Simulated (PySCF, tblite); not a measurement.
# CH₄AsOSe+: diradical character, part 2 of 4

tblite 0.8.0 and PySCF 2.14.0. Atoms count from 0.

## 8. Diradical character: BHandHLYP/def2-SVP, geometry of multiplicity 3

Job settings and geometry (Å):

```
{"job": {"kind": "bs", "xc": "BHandHLYP", "basis": "def2-SVP", "rks": true, "grid": 1}, "charge": 1, "high_spin_multiplicity": 3}
As     0.653124    -1.260589     1.244628
O     -0.013874     0.316147     0.699173
C     -1.192385     0.509155    -0.083014
Se     2.543513    -0.201029     0.122997
H     -1.091005     1.479814    -0.584454
H     -2.056092     0.545516     0.601956
H     -1.334585    -0.295256    -0.819731
H      2.509318    -1.074832    -1.075084
```

Method: BHandHLYP/def2-SVP high-spin, broken-symmetry and restricted single points, gas phase.

Standard output:

```text
high-spin state, multiplicity 3
final grid: 34912 points
cycle   1  E = -4752.0713968080  dE = -1.556e-02  |g| = 6.621e-02  |ddm| = 2.976e-01
cycle   2  E = -4752.0727085243  dE = -1.312e-03  |g| = 4.141e-02  |ddm| = 7.576e-02
cycle   3  E = -4752.0733277257  dE = -6.192e-04  |g| = 1.847e-02  |ddm| = 3.829e-02
cycle   4  E = -4752.0735468364  dE = -2.191e-04  |g| = 7.088e-03  |ddm| = 1.715e-02
cycle   5  E = -4752.0738228185  dE = -2.760e-04  |g| = 6.462e-03  |ddm| = 4.018e-02
cycle   6  E = -4752.0739807243  dE = -1.579e-04  |g| = 2.775e-03  |ddm| = 3.581e-02
cycle   7  E = -4752.0740439643  dE = -6.324e-05  |g| = 1.169e-03  |ddm| = 3.039e-02
cycle   8  E = -4752.0740525586  dE = -8.594e-06  |g| = 5.567e-04  |ddm| = 1.014e-02
cycle   9  E = -4752.0740545399  dE = -1.981e-06  |g| = 2.892e-04  |ddm| = 4.606e-03
cycle  10  E = -4752.0740549861  dE = -4.462e-07  |g| = 1.291e-04  |ddm| = 2.465e-03
cycle  11  E = -4752.0740550487  dE = -6.256e-08  |g| = 5.580e-05  |ddm| = 7.537e-04
cycle  12  E = -4752.0740550598  dE = -1.114e-08  |g| = 2.454e-05  |ddm| = 3.832e-04
cycle  13  E = -4752.0740550615  dE = -1.606e-09  |g| = 1.050e-05  |ddm| = 1.004e-04
converged SCF energy = -4752.0740550615

broken-symmetry state, M_S = 0, start: spins of the second site flipped
final grid: 34912 points
cycle   1  E = -4752.0715034415  dE = -4.668e-03  |g| = 2.414e-02  |ddm| = 1.142e-01
cycle   2  E = -4752.0718922260  dE = -3.888e-04  |g| = 2.567e-02  |ddm| = 5.145e-02
cycle   3  E = -4752.0722168509  dE = -3.246e-04  |g| = 9.939e-03  |ddm| = 2.827e-02
cycle   4  E = -4752.0723400277  dE = -1.232e-04  |g| = 2.793e-03  |ddm| = 2.469e-02
cycle   5  E = -4752.0723631285  dE = -2.310e-05  |g| = 2.047e-03  |ddm| = 1.035e-02
cycle   6  E = -4752.0723866287  dE = -2.350e-05  |g| = 1.338e-03  |ddm| = 1.379e-02
cycle   7  E = -4752.0724022219  dE = -1.559e-05  |g| = 1.060e-03  |ddm| = 1.248e-02
cycle   8  E = -4752.0724177159  dE = -1.549e-05  |g| = 5.379e-04  |ddm| = 1.923e-02
cycle   9  E = -4752.0724222137  dE = -4.498e-06  |g| = 2.407e-04  |ddm| = 1.208e-02
cycle  10  E = -4752.0724228600  dE = -6.463e-07  |g| = 1.325e-04  |ddm| = 3.881e-03
cycle  11  E = -4752.0724230680  dE = -2.080e-07  |g| = 5.819e-05  |ddm| = 2.477e-03
cycle  12  E = -4752.0724231008  dE = -3.278e-08  |g| = 3.589e-05  |ddm| = 8.512e-04
cycle  13  E = -4752.0724231065  dE = -5.745e-09  |g| = 2.380e-05  |ddm| = 2.373e-04
converged SCF energy = -4752.0724231065

<S^2> high spin = 2.0121, broken symmetry = 0.9957
E(HS) - E(BS) = -358.17 cm-1
J_noodleman = 358.17 cm-1
J_unprojected = 179.09 cm-1
J_yamaguchi = 352.41 cm-1

restricted closed-shell singlet
final grid: 34912 points
cycle   1  E = -4751.2133899679  dE =  7.643e-01  |g| = 1.309e+00  |ddm| = 2.746e+00
cycle   2  E = -4748.7887067235  dE =  2.425e+00  |g| = 2.549e+00  |ddm| = 5.653e+00
cycle   3  E = -4751.9190234224  dE = -3.130e+00  |g| = 6.092e-01  |ddm| = 4.395e+00
cycle   4  E = -4752.0215421302  dE = -1.025e-01  |g| = 3.533e-01  |ddm| = 6.977e-01
cycle   5  E = -4752.0505602319  dE = -2.902e-02  |g| = 1.608e-01  |ddm| = 2.961e-01
cycle   6  E = -4752.0606538047  dE = -1.009e-02  |g| = 5.927e-02  |ddm| = 2.127e-01
cycle   7  E = -4752.0619025135  dE = -1.249e-03  |g| = 1.197e-02  |ddm| = 8.489e-02
cycle   8  E = -4752.0620034634  dE = -1.009e-04  |g| = 3.492e-03  |ddm| = 3.035e-02
cycle   9  E = -4752.0620377739  dE = -3.431e-05  |g| = 3.157e-03  |ddm| = 2.111e-02
cycle  10  E = -4752.0620646317  dE = -2.686e-05  |g| = 2.624e-03  |ddm| = 2.224e-02
cycle  11  E = -4752.0620878587  dE = -2.323e-05  |g| = 8.970e-04  |ddm| = 3.167e-02
cycle  12  E = -4752.0620923654  dE = -4.507e-06  |g| = 2.537e-04  |ddm| = 1.783e-02
cycle  13  E = -4752.0620925784  dE = -2.130e-07  |g| = 9.988e-05  |ddm| = 3.065e-03
cycle  14  E = -4752.0620926181  dE = -3.970e-08  |g| = 5.596e-05  |ddm| = 1.683e-03
cycle  15  E = -4752.0620926205  dE = -2.392e-09  |g| = 1.492e-05  |ddm| = 2.396e-04
converged SCF energy = -4752.0620926205
```

Wall time 6.9 s (1 thread of AMD EPYC 9R45, shared host); peak memory 0.45 GiB.

In short:

```
                                                                           quantity         value
                                                                      J (Yamaguchi)      352 cm⁻¹
                                                      low less high spin, projected  2.0 kcal/mol
closed shell less high spin (no spin gap: the broken-symmetry state lies far lower)  7.5 kcal/mol
```

## 9. Diradical character: TPSS/def2-SVP, geometry of multiplicity 3

Settings changed since step 8:

```diff
@@ -1,2 +1,2 @@
-{"job": {"kind": "bs", "xc": "BHandHLYP", "basis": "def2-SVP", "rks": true, "grid": 1}, "charge": 1, "high_spin_multiplicity": 3}
+{"job": {"kind": "bs", "xc": "TPSS", "basis": "def2-SVP", "rks": true, "grid": 2}, "charge": 1, "high_spin_multiplicity": 3}
 As     0.653124    -1.260589     1.244628
```

Method: TPSS/def2-SVP high-spin, broken-symmetry and restricted single points, gas phase.

Standard output:

```text
high-spin state, multiplicity 3
final grid: 70056 points
cycle   1  E = -4752.0099377459  dE =  2.891e-02  |g| = 4.153e-01  |ddm| = 9.022e-01
cycle   2  E = -4751.5451601730  dE =  4.648e-01  |g| = 1.045e+00  |ddm| = 1.331e+00
cycle   3  E = -4752.0884580490  dE = -5.433e-01  |g| = 1.269e-01  |ddm| = 9.243e-01
cycle   4  E = -4752.0967156717  dE = -8.258e-03  |g| = 3.395e-02  |ddm| = 1.854e-01
cycle   5  E = -4752.0972818539  dE = -5.662e-04  |g| = 1.435e-02  |ddm| = 5.417e-02
cycle   6  E = -4752.0973743881  dE = -9.253e-05  |g| = 6.163e-03  |ddm| = 2.594e-02
cycle   7  E = -4752.0973953598  dE = -2.097e-05  |g| = 3.374e-03  |ddm| = 1.287e-02
cycle   8  E = -4752.0974023718  dE = -7.012e-06  |g| = 3.923e-04  |ddm| = 3.999e-03
cycle   9  E = -4752.0974023760  dE = -4.147e-09  |g| = 4.134e-04  |ddm| = 1.165e-03
cycle  10  E = -4752.0974024939  dE = -1.179e-07  |g| = 6.570e-05  |ddm| = 5.327e-04
cycle  11  E = -4752.0974024971  dE = -3.146e-09  |g| = 1.371e-05  |ddm| = 1.054e-04
converged SCF energy = -4752.0974024971

broken-symmetry state, M_S = 0, start: spins of the second site flipped
final grid: 70056 points
cycle   1  E = -4752.0289456232  dE =  6.350e-02  |g| = 2.658e-01  |ddm| = 1.233e+00
cycle   2  E = -4750.8517296385  dE =  1.177e+00  |g| = 1.117e+00  |ddm| = 2.133e+00
cycle   3  E = -4751.9816509790  dE = -1.130e+00  |g| = 4.246e-01  |ddm| = 1.648e+00
cycle   4  E = -4751.9591745533  dE =  2.248e-02  |g| = 3.970e-01  |ddm| = 1.246e+00
cycle   5  E = -4752.0899018704  dE = -1.307e-01  |g| = 9.994e-02  |ddm| = 9.636e-01
cycle   6  E = -4752.0716924765  dE =  1.821e-02  |g| = 1.732e-01  |ddm| = 1.114e+00
cycle   7  E = -4752.0817387873  dE = -1.005e-02  |g| = 1.327e-01  |ddm| = 7.989e-02
cycle   8  E = -4752.0795267239  dE =  2.212e-03  |g| = 1.436e-01  |ddm| = 9.154e-01
cycle   9  E = -4752.0891072968  dE = -9.581e-03  |g| = 9.658e-02  |ddm| = 8.083e-01
cycle  10  E = -4752.0944517251  dE = -5.344e-03  |g| = 7.242e-02  |ddm| = 2.311e-01
cycle  11  E = -4752.0948998914  dE = -4.482e-04  |g| = 7.208e-02  |ddm| = 5.440e-02
cycle  12  E = -4752.0950819272  dE = -1.820e-04  |g| = 7.372e-02  |ddm| = 1.924e-01
cycle  13  E = -4752.0929402690  dE =  2.142e-03  |g| = 8.177e-02  |ddm| = 1.616e-01
cycle  14  E = -4752.0902667163  dE =  2.674e-03  |g| = 8.745e-02  |ddm| = 1.260e-01
cycle  15  E = -4752.0906679669  dE = -4.013e-04  |g| = 8.558e-02  |ddm| = 1.170e-02
cycle  16  E = -4752.0916162186  dE = -9.483e-04  |g| = 8.069e-02  |ddm| = 2.396e-02
cycle  17  E = -4752.0937411311  dE = -2.125e-03  |g| = 6.624e-02  |ddm| = 5.379e-02
cycle  18  E = -4752.0931967618  dE =  5.444e-04  |g| = 6.960e-02  |ddm| = 3.018e-02
cycle  19  E = -4752.0965650359  dE = -3.368e-03  |g| = 4.074e-02  |ddm| = 1.122e-01
cycle  20  E = -4752.0979721383  dE = -1.407e-03  |g| = 1.676e-02  |ddm| = 2.069e-01
cycle  21  E = -4752.0982513924  dE = -2.793e-04  |g| = 7.985e-04  |ddm| = 6.157e-02
cycle  22  E = -4752.0982414946  dE =  9.898e-06  |g| = 3.232e-03  |ddm| = 1.705e-02
cycle  23  E = -4752.0982519700  dE = -1.048e-05  |g| = 5.819e-04  |ddm| = 9.766e-03
cycle  24  E = -4752.0982521780  dE = -2.081e-07  |g| = 3.876e-04  |ddm| = 3.286e-03
cycle  25  E = -4752.0982523012  dE = -1.231e-07  |g| = 1.522e-04  |ddm| = 7.840e-04
cycle  26  E = -4752.0982523197  dE = -1.850e-08  |g| = 6.067e-05  |ddm| = 2.775e-04
cycle  27  E = -4752.0982523234  dE = -3.739e-09  |g| = 6.216e-06  |ddm| = 2.050e-04
converged SCF energy = -4752.0982523234

<S^2> high spin = 2.0051, broken symmetry = 0.7761
E(HS) - E(BS) = 186.52 cm-1
J_noodleman = -186.52 cm-1
J_unprojected = -93.26 cm-1
J_yamaguchi = -151.76 cm-1

restricted closed-shell singlet
final grid: 70056 points
cycle   1  E = -4750.7518366880  dE =  1.266e+00  |g| = 1.691e+00  |ddm| = 3.097e+00
cycle   2  E = -4747.0886739252  dE =  3.663e+00  |g| = 3.227e+00  |ddm| = 6.401e+00
cycle   3  E = -4751.7534806399  dE = -4.665e+00  |g| = 8.419e-01  |ddm| = 4.796e+00
cycle   4  E = -4752.0132850773  dE = -2.598e-01  |g| = 5.520e-01  |ddm| = 1.820e+00
cycle   5  E = -4751.4894279690  dE =  5.239e-01  |g| = 1.083e+00  |ddm| = 2.484e+00
cycle   6  E = -4752.0710331770  dE = -5.816e-01  |g| = 2.544e-01  |ddm| = 2.279e+00
cycle   7  E = -4751.9012530887  dE =  1.698e-01  |g| = 5.841e-01  |ddm| = 1.881e+00
cycle   8  E = -4752.0827800628  dE = -1.815e-01  |g| = 1.390e-01  |ddm| = 2.117e+00
cycle   9  E = -4751.7889325335  dE =  2.938e-01  |g| = 7.011e-01  |ddm| = 2.328e+00
cycle  10  E = -4751.7568149417  dE =  3.212e-02  |g| = 7.243e-01  |ddm| = 1.791e-01
cycle  11  E = -4751.8330561910  dE = -7.624e-02  |g| = 6.689e-01  |ddm| = 4.120e-01
cycle  12  E = -4751.8659649664  dE = -3.291e-02  |g| = 6.311e-01  |ddm| = 1.374e-01
cycle  13  E = -4751.7720564621  dE =  9.391e-02  |g| = 7.037e-01  |ddm| = 5.605e-01
cycle  14  E = -4751.7498727340  dE =  2.218e-02  |g| = 7.125e-01  |ddm| = 2.807e-01
cycle  15  E = -4751.8485618017  dE = -9.869e-02  |g| = 6.586e-01  |ddm| = 8.286e-01
cycle  16  E = -4751.9848005242  dE = -1.362e-01  |g| = 4.717e-01  |ddm| = 6.614e-01
cycle  17  E = -4752.0244752077  dE = -3.967e-02  |g| = 4.709e-01  |ddm| = 2.128e+00
cycle  18  E = -4752.0751728637  dE = -5.070e-02  |g| = 1.913e-01  |ddm| = 4.451e-01
cycle  19  E = -4752.0845019638  dE = -9.329e-03  |g| = 1.243e-01  |ddm| = 2.887e-01
cycle  20  E = -4752.0905292007  dE = -6.027e-03  |g| = 7.188e-02  |ddm| = 3.087e-01
cycle  21  E = -4752.0742166844  dE =  1.631e-02  |g| = 2.330e-01  |ddm| = 1.072e+00
cycle  22  E = -4751.7417670805  dE =  3.324e-01  |g| = 7.298e-01  |ddm| = 2.446e+00
cycle  23  E = -4751.7366033542  dE =  5.164e-03  |g| = 7.342e-01  |ddm| = 2.890e-02
cycle  24  E = -4751.7365311010  dE =  7.225e-05  |g| = 7.333e-01  |ddm| = 2.190e-02
cycle  25  E = -4751.7446878996  dE = -8.157e-03  |g| = 7.262e-01  |ddm| = 4.232e-02
cycle  26  E = -4751.7520204669  dE = -7.333e-03  |g| = 7.185e-01  |ddm| = 2.197e-02
cycle  27  E = -4751.7732735991  dE = -2.125e-02  |g| = 7.062e-01  |ddm| = 1.719e-01
cycle  28  E = -4751.7331686355  dE =  4.010e-02  |g| = 7.343e-01  |ddm| = 3.351e-01
cycle  29  E = -4752.0345291908  dE = -3.014e-01  |g| = 4.729e-01  |ddm| = 2.019e+00
cycle  30  E = -4752.0310423664  dE =  3.487e-03  |g| = 3.768e-01  |ddm| = 1.316e+00
cycle  31  E = -4752.0757464431  dE = -4.470e-02  |g| = 1.890e-01  |ddm| = 3.284e-01
cycle  32  E = -4751.8288607845  dE =  2.469e-01  |g| = 6.751e-01  |ddm| = 2.242e+00
cycle  33  E = -4751.8782777259  dE = -4.942e-02  |g| = 6.256e-01  |ddm| = 2.404e-01
cycle  34  E = -4752.0454965946  dE = -1.672e-01  |g| = 3.130e-01  |ddm| = 8.844e-01
cycle  35  E = -4752.0786649593  dE = -3.317e-02  |g| = 1.711e-01  |ddm| = 1.668e+00
SCF not converged, last energy = -4752.0786649593
restart with level shift 0.3
final grid: 70056 points
cycle   1  E = -4752.0265943089  dE = -9.099e-03  |g| = 5.590e-01  |ddm| = 1.111e+00
cycle   2  E = -4751.9937265177  dE =  3.287e-02  |g| = 7.434e-01  |ddm| = 1.022e+00
cycle   3  E = -4752.0716011423  dE = -7.787e-02  |g| = 2.479e-01  |ddm| = 3.044e-01
cycle   4  E = -4752.0883390476  dE = -1.674e-02  |g| = 8.269e-02  |ddm| = 1.891e-01
cycle   5  E = -4752.0910603440  dE = -2.721e-03  |g| = 2.647e-02  |ddm| = 8.389e-02
cycle   6  E = -4752.0916084807  dE = -5.481e-04  |g| = 1.318e-02  |ddm| = 4.298e-02
cycle   7  E = -4752.0918640993  dE = -2.556e-04  |g| = 1.076e-02  |ddm| = 3.305e-02
cycle   8  E = -4752.0920686480  dE = -2.045e-04  |g| = 9.012e-03  |ddm| = 3.001e-02
cycle   9  E = -4752.0922288982  dE = -1.603e-04  |g| = 8.287e-03  |ddm| = 2.771e-02
cycle  10  E = -4752.0923724750  dE = -1.436e-04  |g| = 7.814e-03  |ddm| = 2.604e-02
...
cycle  60  E = -4752.0934003470  dE = -2.300e-07  |g| = 1.454e-03  |ddm| = 9.643e-04
cycle  61  E = -4752.0934010983  dE = -7.513e-07  |g| = 9.464e-04  |ddm| = 1.331e-03
cycle  62  E = -4752.0934014465  dE = -3.482e-07  |g| = 7.782e-04  |ddm| = 1.065e-03
cycle  63  E = -4752.0934017239  dE = -2.774e-07  |g| = 7.034e-04  |ddm| = 9.636e-04
cycle  64  E = -4752.0934019684  dE = -2.445e-07  |g| = 5.689e-04  |ddm| = 9.003e-04
cycle  65  E = -4752.0934020556  dE = -8.728e-08  |g| = 7.207e-04  |ddm| = 7.766e-04
cycle  66  E = -4752.0934019847  dE =  7.095e-08  |g| = 1.039e-03  |ddm| = 7.086e-04
cycle  67  E = -4752.0934020903  dE = -1.056e-07  |g| = 9.505e-04  |ddm| = 5.620e-04
cycle  68  E = -4752.0934021987  dE = -1.084e-07  |g| = 8.896e-04  |ddm| = 5.435e-04
cycle  69  E = -4752.0934025903  dE = -3.916e-07  |g| = 3.105e-04  |ddm| = 1.195e-03
cycle  70  E = -4752.0934026694  dE = -7.904e-08  |g| = 3.588e-04  |ddm| = 6.713e-04
SCF not converged, last energy = -4752.0934026694
```

It took 71 s on 1 thread of AMD EPYC 9R45, shared host; peak memory 0.47 GiB.

The closed-shell SCF did not converge, so its energy is left aside; the high-spin and broken-symmetry states did.

In short:

```
                     quantity          value
                J (Yamaguchi)      -152 cm⁻¹
low less high spin, projected  -0.9 kcal/mol
```

## 10. Diradical character: CASSCF and SC-NEVPT2/def2-SV(P) (2,2) in n-hexane, geometry of multiplicity 3

Settings changed since step 9:

```diff
@@ -1,2 +1,2 @@
-{"job": {"kind": "bs", "xc": "TPSS", "basis": "def2-SVP", "rks": true, "grid": 2}, "charge": 1, "high_spin_multiplicity": 3}
+{"job": {"kind": "cas", "basis": "def2-SV(P)", "active": "natural", "max": 6, "thr": 0.05, "orbitals": "low", "solvent": "n-hexane", "x2c": false}, "charge": 1, "high_spin_multiplicity": 3}
 As     0.653124    -1.260589     1.244628
```

Level: CASSCF and SC-NEVPT2/def2-SV(P) spin states, IEF-PCM n-hexane.

Standard output:

```text
start orbitals: natural orbitals of the high-spin HF determinant (converged)
active space: 2 electrons in 2 orbitals, 41 closed; orbitals optimised for multiplicities 1
macro   0  E = -4748.1549238544  dE =  0.000e+00  |g| = 5.618e-02
macro   1  E = -4748.1560590306  dE = -1.135e-03  |g| = 1.830e-02
macro   2  E = -4748.1562502188  dE = -1.912e-04  |g| = 1.086e-02
macro   3  E = -4748.1563057948  dE = -5.558e-05  |g| = 6.643e-03
macro   4  E = -4748.1563223568  dE = -1.656e-05  |g| = 4.699e-03
macro   5  E = -4748.1563291531  dE = -6.796e-06  |g| = 2.461e-03
macro   6  E = -4748.1563308589  dE = -1.706e-06  |g| = 1.049e-03
macro   7  E = -4748.1563311933  dE = -3.344e-07  |g| = 5.108e-04
macro   8  E = -4748.1563313044  dE = -1.111e-07  |g| = 3.309e-04
macro   9  E = -4748.1563313483  dE = -4.392e-08  |g| = 2.076e-04
CASSCF converged, mean energy = -4748.1563313483
2S+1 = 3  root 0  E(CAS) = -4748.15554414  E(NEVPT2) = -4748.88682116  occupations 1.000 1.000
2S+1 = 1  root 0  E(CAS) = -4748.15633135  E(NEVPT2) = -4748.88881102  occupations 1.217 0.783
2S+1 = 1  root 1  E(CAS) = -4748.01937361  E(NEVPT2) = -4748.90571072  occupations 1.999 0.001
2S+1 = 1  root 2  E(CAS) = -4747.85758111  E(NEVPT2) = -4748.72641334  occupations 2.000 0.000
D(spin-spin) = -0.0754 cm-1, E/D = 0.016
D(spin-orbit) = -1.4752 cm-1, D(total) = -1.5200 cm-1, E/D = 0.006
```

It took 3.6 s on 1 thread of AMD EPYC 9R45, shared host; peak memory 0.47 GiB.

The solvent's field is frozen at that of the high-spin determinant; only differences between these total energies have meaning.

J and the spin gap of this run are not to be taken as properties: root 1 of multiplicity 1 falls 11 kcal/mol below the states compared once NEVPT2 is added, so the orbitals were not made for the lowest state; the orbitals were optimised for multiplicity 1 alone, so the other state lies too high.

## 11. Diradical character: CASSCF and SC-NEVPT2/def2-SVP, X2C (2,2), geometry of multiplicity 3

Job settings and geometry (Å):

```
{"job": {"kind": "cas", "basis": "def2-SVP", "active": "natural", "max": 8, "conv": 0.003, "fc": false, "x2c": true}, "charge": 1, "high_spin_multiplicity": 3}
As     0.653124    -1.260589     1.244628
O     -0.013874     0.316147     0.699173
C     -1.192385     0.509155    -0.083014
Se     2.543513    -0.201029     0.122997
H     -1.091005     1.479814    -0.584454
H     -2.056092     0.545516     0.601956
H     -1.334585    -0.295256    -0.819731
H      2.509318    -1.074832    -1.075084
```

With the program's defaults for keys left out, this is: CASSCF and SC-NEVPT2/def2-SVP spin states, scalar X2C, gas phase.

Standard output:

```text
start orbitals: natural orbitals of the high-spin HF determinant (converged)
active space: 2 electrons in 2 orbitals, 41 closed; orbitals optimised for multiplicities 3 1
macro   0  E = -4789.5529735332  dE =  0.000e+00  |g| = 3.299e-02
macro   1  E = -4789.5534070831  dE = -4.335e-04  |g| = 1.230e-02
macro   2  E = -4789.5535120675  dE = -1.050e-04  |g| = 6.735e-03
macro   3  E = -4789.5535280297  dE = -1.596e-05  |g| = 3.843e-03
macro   4  E = -4789.5535351959  dE = -7.166e-06  |g| = 2.264e-03
CASSCF converged, mean energy = -4789.5535351959
2S+1 = 3  root 0  E(CAS) = -4789.55367491  E(NEVPT2) = -4790.39072629  occupations 1.000 1.000
2S+1 = 1  root 0  E(CAS) = -4789.55339549  E(NEVPT2) = -4790.39190808  occupations 1.179 0.821
2S+1 = 1  root 1  E(CAS) = -4789.41762987  E(NEVPT2) = -4790.41355692  occupations 1.999 0.001
2S+1 = 1  root 2  E(CAS) = -4789.25838756  E(NEVPT2) = -4790.23509058  occupations 2.000 0.000
D(spin-spin) = -0.0742 cm-1, E/D = 0.016
D(spin-orbit) = -1.4510 cm-1, D(total) = -1.4835 cm-1, E/D = 0.009
```

It took 4.6 s on 1 thread of AMD EPYC 9R45, shared host; peak memory 0.47 GiB.

J and the spin gap of this run are not to be taken as properties: root 1 of multiplicity 1 falls 14 kcal/mol below the states compared once NEVPT2 is added, so the orbitals were not made for the lowest state.

(Part 2 of 4 ends here.)
